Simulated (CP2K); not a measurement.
# TlBr (SMILES [Br][Tl]) at PM3

What is the energy change on altering one bond length of TlBr at PM3? 

The calculation is run with CP2K 2026.2.

1 further run of the same task is left out (set aside as unsound or not needed).

### 1 The system as given

TlBr: 2 atoms, total charge 0, spin state singlet. SMILES: `[Br][Tl]`. Geometry: the measured bond length.

Bond lengths: Br1–Tl2 2.618 Å.

### 2 A single-point energy at PM3

qs.inp

```
&GLOBAL
   PROJECT_NAME qs
   RUN_TYPE ENERGY
   PRINT_LEVEL MEDIUM
&END GLOBAL

&FORCE_EVAL
   METHOD Quickstep
   &DFT
      CHARGE 0
      MULTIPLICITY 1
      &QS
         METHOD PM3
         EPS_DEFAULT 1.0E-10
         &SE
            &COULOMB
               CUTOFF [angstrom] 50
               RC_RANGE [angstrom] 0
            &END COULOMB
            &EXCHANGE
               CUTOFF [angstrom] 50
               RC_RANGE [angstrom] 0
            &END EXCHANGE
         &END SE
      &END QS
      # no periodic images
      &POISSON
         PERIODIC NONE
         POISSON_SOLVER ANALYTIC
      &END POISSON
      &SCF
         SCF_GUESS ATOMIC
         EPS_SCF 1.0E-07
         MAX_SCF 100
         ADDED_MOS 4
         &DIAGONALIZATION
            ALGORITHM STANDARD
         &END DIAGONALIZATION
         &MIXING
            METHOD DIRECT_P_MIXING
            ALPHA 0.4
         &END MIXING
      &END SCF
      &PRINT
         &MOMENTS
            PERIODIC F
            REFERENCE COM
            MAX_MOMENT 1
         &END MOMENTS
         &MO ON
            ENERGIES T
            OCCUPATION_NUMBERS T
            NDIGITS 6
            &EACH
               QS_SCF 0
            &END EACH
            ADD_LAST NUMERIC
         &END MO
         &HIRSHFELD OFF
         &END HIRSHFELD
      &END PRINT
   &END DFT
   # atoms, cell and kinds
   &SUBSYS
      &CELL
         ABC [angstrom] 8 8 10.6
         PERIODIC NONE
      &END CELL
      &COORD
         UNIT bohr
         Br     0.0000000     0.0000000     0.0000000
         Tl     0.0000000     0.0000000     4.9476639
      &END COORD
      &TOPOLOGY
         &CENTER_COORDINATES
         &END CENTER_COORDINATES
      &END TOPOLOGY
   &END SUBSYS
&END FORCE_EVAL
```

Run with:

```bash
$ OMP_NUM_THREADS=1 cp2k.psmp -i qs.inp > qs.out 2>&1
```

Standard output:

```text
CP2K| version string:                                       CP2K version 2026.2
[...]
 GLOBAL| Method name                                                        CP2K
[...]
 GLOBAL| Run type                                                         ENERGY
[...]
 *** WARNING in qs_environment.F:2210 :: More added MOs requested than     ***
 *** available. The full set of unoccupied MOs will be used. Use           ***
 *** 'ADDED_MOS -1' to always use all available MOs and to get rid of this ***
[...]
                             - Atoms:                                          2
[...]
                             - Spherical basis functions:                      8
[...]
 Number of electrons:                                                         10
[...]
     1 P_Mix/Diag. 0.40E+00    0.0     1.24936503       -14.3339777532 -1.43E+01
[...]
    18 DIIS/Diag.  0.44E-07    0.0     0.00000005       -15.1792899026  1.24E-14
  *** SCF run converged in    18 steps ***
  Core-core repulsion energy [eV]:                            108.83761742237158
  Core Hamiltonian energy [eV]:                              -713.02312600054654
  Two-electron integral energy [eV]:                          382.27204873536789
  Electronic energy [eV]:                                    -521.88710163286260
  Total energy [eV]:                                         -413.04948421049102
  Atomic reference energy [eV]:                               412.23716464548949
  Heat of formation [kcal/mol]:                               -18.73253566768019
[...]
 SE_DIPOLE| Moment [Debye]          0.00000000       0.00000000      -5.05497384
 SE_DIPOLE| Derivative [a.u.]       0.00000000       0.00000000       0.00000000
 ENERGY| Total FORCE_EVAL ( QS ) energy [hartree]            -15.179289902632831
[...]
```

It took 0.26 s on 1 thread of Arm Neoverse V1, shared host.

### 3 The distorted shape, same level

calc.inp

```
&FORCE_EVAL
  METHOD QS
  &DFT
    CHARGE 0
    MULTIPLICITY 1
    ! Quickstep
    &QS
      METHOD PM3
      EPS_DEFAULT 1.0E-10
      &SE
        &COULOMB
          CUTOFF [angstrom] 50
          RC_RANGE [angstrom] 0
        &END COULOMB
        &EXCHANGE
          CUTOFF [angstrom] 50
          RC_RANGE [angstrom] 0
        &END EXCHANGE
      &END SE
    &END QS
    ! no periodic images
    &POISSON
      PERIODIC NONE
      POISSON_SOLVER ANALYTIC
    &END POISSON
    ! SCF settings
    &SCF
      SCF_GUESS ATOMIC
      EPS_SCF 1.0E-07
      MAX_SCF 100
      ADDED_MOS 4
      &DIAGONALIZATION
        ALGORITHM STANDARD
      &END DIAGONALIZATION
      &MIXING
        METHOD DIRECT_P_MIXING
        ALPHA 0.4
      &END MIXING
    &END SCF
    ! extra output
    &PRINT
      &MOMENTS
        PERIODIC F
        REFERENCE COM
        MAX_MOMENT 1
      &END MOMENTS
      &MO ON
        ENERGIES T
        OCCUPATION_NUMBERS T
        NDIGITS 6
        &EACH
          QS_SCF 0
        &END EACH
        ADD_LAST NUMERIC
      &END MO
      &HIRSHFELD OFF
      &END HIRSHFELD
    &END PRINT
  &END DFT
  ! structure
  &SUBSYS
    &CELL
      ABC [angstrom] 8 8 11.9
      PERIODIC NONE
    &END CELL
    &COORD
      UNIT bohr
      Br     0.0000000     0.0000000    -2.4738575
      Tl     0.0000000     0.0000000     4.9476639
    &END COORD
    &TOPOLOGY
      &CENTER_COORDINATES
      &END CENTER_COORDINATES
    &END TOPOLOGY
  &END SUBSYS
&END FORCE_EVAL
&GLOBAL
  PROJECT calc
  RUN_TYPE ENERGY
  PRINT_LEVEL MEDIUM
&END GLOBAL
```

Run with:

```bash
$ OMP_NUM_THREADS=1 cp2k.psmp -i calc.inp -o calc.out
```

Standard output:

```text
CP2K| version string:                                       CP2K version 2026.2
[...]
 GLOBAL| Method name                                                        CP2K
[...]
 GLOBAL| Run type                                                         ENERGY
[...]
 *** WARNING in qs_environment.F:2210 :: More added MOs requested than     ***
 *** available. The full set of unoccupied MOs will be used. Use           ***
 *** 'ADDED_MOS -1' to always use all available MOs and to get rid of this ***
[...]
                             - Atoms:                                          2
[...]
                             - Spherical basis functions:                      8
[...]
 Number of electrons:                                                         10
[...]
     1 P_Mix/Diag. 0.40E+00    0.0     1.24999921       -14.4241439043 -1.44E+01
[...]
    19 DIIS/Diag.  0.15E-06    0.0     0.00000010       -15.0620479586 -3.38E-14
  *** SCF run converged in    19 steps ***
  Core-core repulsion energy [eV]:                             74.30278420348462
  Core Hamiltonian energy [eV]:                              -721.71773278685839
  Two-electron integral energy [eV]:                          475.11155983348874
  Electronic energy [eV]:                                    -484.16195287011391
  Total energy [eV]:                                         -409.85916866662933
  Atomic reference energy [eV]:                               412.23716464548949
  Heat of formation [kcal/mol]:                                54.83789435936411
[...]
 SE_DIPOLE| Moment [Debye]          0.00000000      -0.00000000     -11.68982860
 SE_DIPOLE| Derivative [a.u.]       0.00000000       0.00000000       0.00000000
 ENERGY| Total FORCE_EVAL ( QS ) energy [hartree]            -15.062047958574444
[...]
```

It took 0.26 s on 1 thread of Arm Neoverse V1, shared host.

### 4 Results

At PM3:

| quantity | value |
| --- | --- |
| first shape: total energy | -15.17929 Eh |
| first shape: dipole moment | 5.05 D |
| first shape: HOMO energy | -10.85 eV |
| first shape: LUMO energy | 0.13 eV |
| first shape: HOMO–LUMO gap | 10.99 eV |
| first shape: heat of formation | -18.7 kcal/mol |
| distorted shape: total energy | -15.06205 Eh |
| distorted shape: dipole moment | 11.69 D |
| distorted shape: HOMO energy | -8.44 eV |
| distorted shape: LUMO energy | -2.78 eV |
| distorted shape: HOMO–LUMO gap | 5.66 eV |
| distorted shape: heat of formation | 54.8 kcal/mol |
| energy change with the Br1–Tl2 bond stretched from 2.618 to 3.927 Å | 3.190 eV |

One bond (distorted shape) is far stretched, which a spin-restricted single reference describes badly. With the Br1–Tl2 bond stretched from 2.618 to 3.927 Å the energy rises by 3.19 eV (308 kJ/mol). The first shape isn't relaxed at this level, so the change isn't measured from a minimum. A restricted reference can't describe the breaking bond well at this length.
